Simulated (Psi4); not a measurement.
# CAM-B3LYP/6-311+G(d,p) run of CH2BClN− (SMILES N#C[BH2-]Cl), part 2 of 2

Psi4 1.11. The steps go on from the part before.

### Step 3. Doublet neutral CH2BClN: a single-point energy at UCAM-B3LYP/6-311+G(d,p)

File job.json:

```json
{
  "schema_name": "qcschema_input",
  "schema_version": 1,
  "molecule": {
    "schema_name": "qcschema_molecule",
    "schema_version": 2,
    "symbols": ["N", "C", "B", "Cl", "H", "H"],
    "geometry": [1.41434662, -3.68271717, 1.51852722, 0.76959096, -1.74208182, 0.76227772, -0.02800574, 0.90054898, -0.2277309, -3.31883151, 0.54216243, -1.62990768, 1.34648656, 1.58827701, -1.90484393, -0.18358689, 2.39381057, 1.48169646],
    "molecular_charge": 0,
    "molecular_multiplicity": 2,
    "fix_symmetry": "c1",
    "fix_com": true,
    "fix_orientation": true
  },
  "driver": "energy",
  "model": {
    "method": "cam-b3lyp",
    "basis": "6-311+G**"
  },
  "keywords": {
    "reference": "uks",
    "puream": true,
    "e_convergence": 1e-09,
    "d_convergence": 1e-08,
    "scf_type": "pk",
    "dft_radial_points": 99,
    "dft_spherical_points": 590,
    "maxiter": 200,
    "scf_properties": ["DIPOLE", "LOWDIN_CHARGES", "WIBERG_LOWDIN_INDICES"]
  }
}
```

Started as:

```
$ psi4 --qcschema job.json -n 1 --memory 1600MB
```

stdout:

```text
Psi4 1.11 release

   => Loading Basis Set <=

    Name: 6-311+G**
    Role: ORBITAL
    Keyword: BASIS

         ---------------------------------------------------------
                                   SCF
                              UKS Reference
                        1 Threads,   1525 MiB Core
         ---------------------------------------------------------

  ==> Geometry <==

    Molecular point group: c1
    Full point group: C1

    Geometry (in Bohr), charge = 0, multiplicity = 2:

       Center              X                  Y                   Z               Mass
    ------------   -----------------  -----------------  -----------------  -----------------
         N            1.414346620000    -3.682717170000     1.518527220000    14.003074004430
         C            0.769590960000    -1.742081820000     0.762277720000    12.000000000000
         B           -0.028005740000     0.900548980000    -0.227730900000    11.009305360000
         CL          -3.318831510000     0.542162430000    -1.629907680000    34.968852682000
         H            1.346486560000     1.588277010000    -1.904843930000     1.007825032230
         H           -0.183586890000     2.393810570000     1.481696460000     1.007825032230

  Running in c1 symmetry.

  Rotational constants: A =      0.34814  B =      0.09276  C =      0.07457 [cm^-1]
  Rotational constants: A =  10437.07594  B =   2780.85812  C =   2235.43959 [MHz]
  Nuclear repulsion =  112.953645730134340

  Charge       = 0
  Multiplicity = 2
  Electrons    = 37
  Nalpha       = 19
  Nbeta        = 18

  ==> Algorithm <==

  SCF Algorithm Type is PK.
  DIIS enabled.
  MOM disabled.
  Fractional occupation disabled.
  Guess Type is SAD.
  Energy threshold   = 1.00e-09
  Density threshold  = 1.00e-08
  Integral threshold = 1.00e-12

  ==> Primary Basis <==

  Basis Set: 6-311+G**
    Blend: 6-311+G**
    Number of shells: 52
    Number of basis functions: 108
    Number of Cartesian functions: 112
    Spherical Harmonics?: true
    Max angular momentum: 2

  ==> DFT Potential <==

   => LibXC <=

    Version 7.1.2

   => Composite Functional: CAM-B3LYP <=

    CAM-B3LYP Hyb-GGA Exchange-Correlation Functional

    Deriv               =              1
    GGA                 =           TRUE
    Meta                =          FALSE

    Exchange Hybrid     =           TRUE
    MP2 Hybrid          =          FALSE

   => Exchange Functionals <=

    0.3500         Becke 88 [omega = 0.3300]
    0.4600   Short-range recipe for B88 functional - erf [omega = 0.3300]

   => Exact (HF) Exchange <=

    0.4600            HF,LR [omega = 0.3300]
    0.1900               HF

   => Correlation Functionals <=

    0.1900   Vosko, Wilk & Nusair (VWN5)
    0.8100   Lee, Yang & Parr

   => LibXC Density Thresholds  <==

    XC_HYB_GGA_XC_CAM_B3LYP:  1.00E-14

   => Molecular Quadrature <=

    Radial Scheme          =       TREUTLER
    Pruning Scheme         =           NONE
    Nuclear Scheme         =       TREUTLER

    Blocking Scheme        =         OCTREE
    BS radius alpha        =              1
    Pruning alpha          =              1
    Radial Points          =             99
    Spherical Points       =            590
    Total Points           =         338357
    Total Blocks           =           2510
    Max Points             =            256
    Max Functions          =            103
    Weights Tolerance      =       1.00E-15

  ==> Integral Setup <==

  Using in-core PK algorithm.
   Calculation information:
      Number of atoms:                   6
      Number of AO shells:              52
      Number of primitives:             95
      Number of atomic orbitals:       112
      Number of basis functions:       108

      Integral cutoff                 1.00e-12
      Number of threads:                 1

  Performing in-core PK
  Using 51976323 doubles for integral storage.
  We computed 841647 shell quartets total.
  Whereas there are 950131 unique shell quartets.

  Computing range-separated integrals for PK
  We computed 841647 wK shell quartets total.
  Whereas there are 950131 wK unique shell quartets.

  ==> DiskJK: Disk-Based J/K Matrices <==

    J tasked:                  Yes
    K tasked:                  Yes
    wK tasked:                 Yes
    Omega:               3.300E-01
    Memory [MiB]:             1037
    Schwarz Cutoff:          1E-12

  Cached 12.5% of DFT collocation blocks in 0.102 [GiB].

  Minimum eigenvalue in the overlap matrix is 5.3622415291E-04.
  Reciprocal condition number of the overlap matrix is 6.6735869887E-05.
    Using symmetric orthogonalization.

  ==> Pre-Iterations <==

  SCF Guess: Superposition of Atomic Densities via on-the-fly atomic UHF (no occupation information).

   -------------------------
    Irrep   Nso     Nmo
   -------------------------
     A        108     108
   -------------------------
    Total     108     108
   -------------------------

  ==> Iterations <==

                        Total Energy        Delta E     RMS |[F,P]|

   @UKS iter SAD:  -578.18000495327158   -5.78180e+02   0.00000e+00
   @UKS iter   1:  -578.82074128304725   -6.40736e-01   5.58895e-03 DIIS/ADIIS
   @UKS iter   2:  -578.59368350712748    2.27058e-01   7.70449e-03 DIIS/ADIIS
   @UKS iter   3:  -578.99902571705559   -4.05342e-01   2.02780e-03 DIIS/ADIIS
   @UKS iter   4:  -579.02054702188354   -2.15213e-02   8.29045e-04 DIIS/ADIIS
   @UKS iter   5:  -579.02439510741294   -3.84809e-03   3.30974e-04 DIIS/ADIIS
   @UKS iter   6:  -579.02522005798767   -8.24951e-04   7.51137e-05 DIIS
   @UKS iter   7:  -579.02539260646711   -1.72548e-04   4.05393e-05 DIIS
   @UKS iter   8:  -579.02545130396095   -5.86975e-05   1.31171e-05 DIIS
   @UKS iter   9:  -579.02545776126533   -6.45730e-06   6.62267e-06 DIIS
   @UKS iter  10:  -579.02545885686254   -1.09560e-06   4.46151e-06 DIIS
   @UKS iter  11:  -579.02545936043362   -5.03571e-07   3.48270e-06 DIIS
   @UKS iter  12:  -579.02545969541097   -3.34977e-07   1.51426e-06 DIIS
   @UKS iter  13:  -579.02545976757153   -7.21606e-08   5.30881e-07 DIIS
   @UKS iter  14:  -579.02545978215369   -1.45822e-08   2.64969e-07 DIIS
   @UKS iter  15:  -579.02545978603439   -3.88070e-09   6.59401e-08 DIIS
   @UKS iter  16:  -579.02545978616945   -1.35060e-10   3.88760e-08 DIIS
   @UKS iter  17:  -579.02545978620526   -3.58114e-11   2.32783e-08 DIIS
   @UKS iter  18:  -579.02545978621868   -1.34150e-11   1.14499e-08 DIIS
   @UKS iter  19:  -579.02545978622652   -7.84439e-12   6.11740e-09 DIIS
  Energy and wave function converged.

  ==> Post-Iterations <==

   Electrons on quadrature grid:
      Nalpha   =   18.9999999625 ; deviation = -3.745e-08
      Nbeta    =   17.9999999494 ; deviation = -5.062e-08
      Ntotal   =   36.9999999119 ; deviation = -8.807e-08

   @Spin Contamination Metric:   7.651231541E-03
   @S^2 Expected:                7.500000000E-01
   @S^2 Observed:                7.576512315E-01
   @S   Expected:                5.000000000E-01
   @S   Observed:                5.000000000E-01

    Orbital Energies [Eh]
    ---------------------

    Alpha Occupied:

       1A   -101.695471     2A    -14.404815     3A    -10.276986
       4A     -9.610201     5A     -7.377251     6A     -7.369803
       7A     -7.363879     8A     -6.883832     9A     -1.005424
      10A     -0.974824    11A     -0.706897    12A     -0.551922
      13A     -0.532026    14A     -0.508077    15A     -0.456069
      16A     -0.455030    17A     -0.428624    18A     -0.414583
      19A     -0.411599

    Alpha Virtual:

      20A      0.007991    21A      0.021542    22A      0.039607
      23A      0.046061    24A      0.057499    25A      0.061077
      26A      0.085865    27A      0.092227    28A      0.105150
      29A      0.109790    30A      0.121107    31A      0.137592
      32A      0.149523    33A      0.166437    34A      0.174675
      35A      0.191825    36A      0.199571    37A      0.231235
      38A      0.250872    39A      0.256008    40A      0.269287
      41A      0.329512    42A      0.349623    43A      0.361160
      44A      0.419537    45A      0.451876    46A      0.476773
      47A      0.507999    48A      0.544136    49A      0.565574
      50A      0.593746    51A      0.608558    52A      0.614402
      53A      0.718941    54A      0.772857    55A      0.784208
      56A      0.817987    57A      0.849775    58A      0.854824
      59A      0.893916    60A      0.944492    61A      0.951454
      62A      0.982305    63A      1.010461    64A      1.065343
      65A      1.099792    66A      1.115835    67A      1.124187
      68A      1.267230    69A      1.346429    70A      1.359482
      71A      1.407685    72A      1.447705    73A      1.527592
      74A      1.620505    75A      1.648884    76A      1.759284
      77A      1.872550    78A      1.974877    79A      2.067269
      80A      2.086859    81A      2.134776    82A      2.155963
      83A      2.241618    84A      2.297003    85A      2.319478
      86A      2.452996    87A      2.550897    88A      2.591056
      89A      2.627050    90A      2.768397    91A      2.809652
      92A      2.860045    93A      2.908003    94A      2.946070
      95A      2.948073    96A      3.101292    97A      3.490698
      98A      4.033226    99A      4.044582   100A      4.625117
     101A      9.699509   102A     14.622480   103A     24.149708
     104A     25.856549   105A     25.940844   106A     26.323522
     107A     35.863294   108A    215.605866

    Beta Occupied:

       1A   -101.691571     2A    -14.402450     3A    -10.277480
       4A     -9.606341     5A     -7.367408     6A     -7.364737
       7A     -7.361561     8A     -6.882740     9A     -0.999424
      10A     -0.948989    11A     -0.692274    12A     -0.539778
      13A     -0.495997    14A     -0.481006    15A     -0.449656
      16A     -0.416744    17A     -0.410818    18A     -0.399154

    Beta Virtual:

      19A     -0.233535    20A      0.009613    21A      0.023234
      22A      0.041499    23A      0.046448    24A      0.058814
      25A      0.071034    26A      0.086735    27A      0.092857
      28A      0.107575    29A      0.110127    30A      0.121854
      31A      0.139486    32A      0.149931    33A      0.168992
      34A      0.177338    35A      0.193791    36A      0.207329
      37A      0.233982    38A      0.254227    39A      0.259796
      40A      0.269749    41A      0.331383    42A      0.363035
      43A      0.363219    44A      0.421195    45A      0.454526
      46A      0.492280    47A      0.510457    48A      0.559336
      49A      0.578545    50A      0.599763    51A      0.610337
      52A      0.618169    53A      0.722244    54A      0.779765
      55A      0.797505    56A      0.820294    57A      0.870505
      58A      0.881990    59A      0.904177    60A      0.952407
      61A      0.958605    62A      0.988262    63A      1.036133
      64A      1.074000    65A      1.105304    66A      1.118818
      67A      1.133138    68A      1.273243    69A      1.349496
      70A      1.366485    71A      1.414852    72A      1.466308
      73A      1.529511    74A      1.638167    75A      1.659151
      76A      1.776039    77A      1.888736    78A      1.989267
      79A      2.078214    80A      2.098193    81A      2.144875
      82A      2.164036    83A      2.251050    84A      2.321637
      85A      2.325720    86A      2.463230    87A      2.589165
      88A      2.598035    89A      2.642894    90A      2.775950
      91A      2.832196    92A      2.869017    93A      2.917960
      94A      2.947742    95A      2.948253    96A      3.103244
      97A      3.491986    98A      4.043531    99A      4.047073
     100A      4.627436   101A      9.707213   102A     14.623823
     103A     24.149222   104A     25.872957   105A     25.944347
     106A     26.326951   107A     35.865851   108A    215.609486

    Final Occupation by Irrep:
              A
    DOCC [    18 ]
    SOCC [     1 ]
    NA   [    19 ]
    NB   [    18 ]

  @UKS Final Energy:  -579.02545978622652

   => Energetics <=

    Nuclear Repulsion Energy =            112.9536457301343404
    One-Electron Energy =               -1018.3373202092283236
    Two-Electron Energy =                 360.3221211746190988
    DFT Exchange-Correlation Energy =     -33.9639064817515788
    Empirical Dispersion Energy =           0.0000000000000000
    VV10 Nonlocal Energy =                  0.0000000000000000
    Total Energy =                       -579.0254597862265200

  UHF NO Occupations:
  HONO-2 :   17  A 1.9990519
  HONO-1 :   18  A 1.9984169
  HONO-0 :   19  A 1.0000000
  LUNO+0 :   20  A 0.0015831
  LUNO+1 :   21  A 0.0009481
  LUNO+2 :   22  A 0.0009378
  LUNO+3 :   23  A 0.0002538

Computation Completed

Properties will be evaluated at   0.000000,   0.000000,   0.000000 [a0]

Properties computed using the SCF density matrix

 Multipole Moments:

 ------------------------------------------------------------------------------------
     Multipole            Electronic (a.u.)      Nuclear  (a.u.)        Total (a.u.)
 ------------------------------------------------------------------------------------

 L = 1.  Multiply by 2.5417464519 to convert [e a0] to [Debye]
 Dipole X            :         40.3902477          -40.8792926           -0.4890449
 Dipole Y            :         19.7398307          -18.5299173            1.2099134
 Dipole Z            :         13.5569962          -14.0668757           -0.5098795
 Magnitude           :                                                    1.4010826

 ------------------------------------------------------------------------------------
  Lowdin Charges: (a.u.)
   Center  Symbol    Alpha    Beta     Spin     Total
       1     N     3.58330  3.47545  0.10786 -0.05875
       2     C     3.03116  3.05511 -0.02395 -0.08628
       3     B     2.77118  2.65649  0.11469 -0.42767
       4    CL     8.59461  8.07934  0.51527  0.32606
       5     H     0.50987  0.36687  0.14300  0.12326
       6     H     0.50987  0.36674  0.14313  0.12338

  Total alpha = 19.00000, Total beta = 18.00000, Total charge =  0.00000

  Wiberg Bond Indices using Orthogonal Lowdin Orbitals:

  Total Bond Index:
  Irrep: 1 Size: 6 x 6

                 1                   2                   3                   4                   5

    1     0.00000000000000     3.21865403542901     0.22448320219716     0.11630485139609     0.01668177542557
    2     3.21865403542901     0.00000000000000     1.09303372529000     0.17510064556764     0.07591107648253
    3     0.22448320219716     1.09303372529000     0.00000000000000     1.44723390300030     0.74011113695301
    4     0.11630485139609     0.17510064556764     1.44723390300030     0.00000000000000     0.12589843690886
    5     0.01668177542557     0.07591107648253     0.74011113695301     0.12589843690886     0.00000000000000
    6     0.01669285654907     0.07594948474251     0.73993625513449     0.12593544897954     0.05126388015413

                 6

    1     0.01669285654907
    2     0.07594948474251
    3     0.73993625513449
    4     0.12593544897954
    5     0.05126388015413
    6     0.00000000000000

  Alpha Contribution:
  Irrep: 1 Size: 6 x 6

                 1                   2                   3                   4                   5

    1     0.00000000000000     1.64123449648538     0.10801779093946     0.02206797138985     0.01061327675642
    2     1.64123449648538     0.00000000000000     0.53243758653384     0.07321661752084     0.03583080687029
    3     0.10801779093946     0.53243758653384     0.00000000000000     0.62177079705233     0.44456083350747
    4     0.02206797138985     0.07321661752084     0.62177079705233     0.00000000000000     0.02689080998259
    5     0.01061327675642     0.03583080687029     0.44456083350747     0.02689080998259     0.00000000000000
    6     0.01063245384389     0.03584113145147     0.44453214064533     0.02688198138489     0.01076382700688

                 6

    1     0.01063245384389
    2     0.03584113145147
    3     0.44453214064533
    4     0.02688198138489
    5     0.01076382700688
    6     0.00000000000000

  Beta Contribution:
  Irrep: 1 Size: 6 x 6

                 1                   2                   3                   4                   5

    1     0.00000000000000     1.57741953894363     0.11646541125770     0.09423688000624     0.00606849866916
    2     1.57741953894363     0.00000000000000     0.56059613875615     0.10188402804680     0.04008026961225
    3     0.11646541125770     0.56059613875615     0.00000000000000     0.82546310594798     0.29555030344554
    4     0.09423688000624     0.10188402804680     0.82546310594798     0.00000000000000     0.09900762692626
    5     0.00606849866916     0.04008026961225     0.29555030344554     0.09900762692626     0.00000000000000
    6     0.00606040270518     0.04010835329103     0.29540411448916     0.09905346759465     0.04050005314725

                 6

    1     0.00606040270518
    2     0.04010835329103
    3     0.29540411448916
    4     0.09905346759465
    5     0.04050005314725
    6     0.00000000000000

  Atomic Valences:

 #  #
 Irrep: 1
      1:    3.592816720996896
      2:    4.638648967511689
      3:    4.244798222574952
      4:    1.990473285852433
      5:    1.009866305924103
      6:    1.009777925559728

	total time  =         33 seconds =       0.55 minutes

    Psi4 run time: 0:00:33.13
```

The result, in JSON:

```text
{
 "driver": "energy",
 "model": {
  "method": "cam-b3lyp",
  "basis": "6-311+G**"
 },
 "success": true,
 "return_result": -579.0254597862265,
 "properties": {
  "calcinfo_nbasis": 108,
  "calcinfo_nmo": 108,
  "calcinfo_nalpha": 19,
  "calcinfo_nbeta": 18,
  "calcinfo_natom": 6,
  "nuclear_repulsion_energy": 112.95364573013434,
  "return_energy": -579.0254597862265,
  "scf_one_electron_energy": -1018.3373202092283,
  "scf_two_electron_energy": 360.3221211746191,
  "scf_xc_energy": -33.96390648175158,
  "scf_dipole_moment": [-0.4890448671435479, 1.2099133946646674, -0.5098795063790025],
  "scf_total_energy": -579.0254597862265,
  "scf_iterations": 19
 }
}
```

Wall time 34 s (1 thread of Intel Xeon 6975P-C (Granite Rapids), shared host); peak memory 0.73 GiB.

### Step 4. Results

This closing draws on all 2 parts.

At CAM-B3LYP/6-311+G**:

```
                                                               quantity          value
                                         singlet CH2BClN−: total energy  -579.22043 Eh
                                          singlet CH2BClN−: HOMO energy       -4.28 eV
                                          singlet CH2BClN−: LUMO energy        4.23 eV
singlet CH2BClN−: HOMO–LUMO gap (to an unbound level, set by the basis)        8.51 eV
                             singlet CH2BClN−: largest force on an atom     0.716 eV/Å
                                  doublet neutral CH2BClN: total energy  -579.02546 Eh
                                 doublet neutral CH2BClN: dipole moment         3.56 D
            doublet neutral CH2BClN: HOMO energy (highest over α and β)      -10.86 eV
             doublet neutral CH2BClN: LUMO energy (lowest over α and β)       -6.35 eV
                                          doublet neutral CH2BClN: ⟨S²⟩          0.758
                    vertical detachment energy (to the doublet neutral)       5.305 eV
```

Removing an electron at fixed nuclei costs 5.31 eV (512 kJ/mol). The largest force (singlet CH2BClN−) is 0.72 eV/Å: the shape isn't a stationary point for this species at this level. −ε(HOMO) before ionisation, 4.28 eV, is 1.02 eV below this ionisation energy. Mulliken charges (singlet CH2BClN−) run from -0.47 on N1 to +0.07 on C2; in a basis this large or diffuse they mean little.
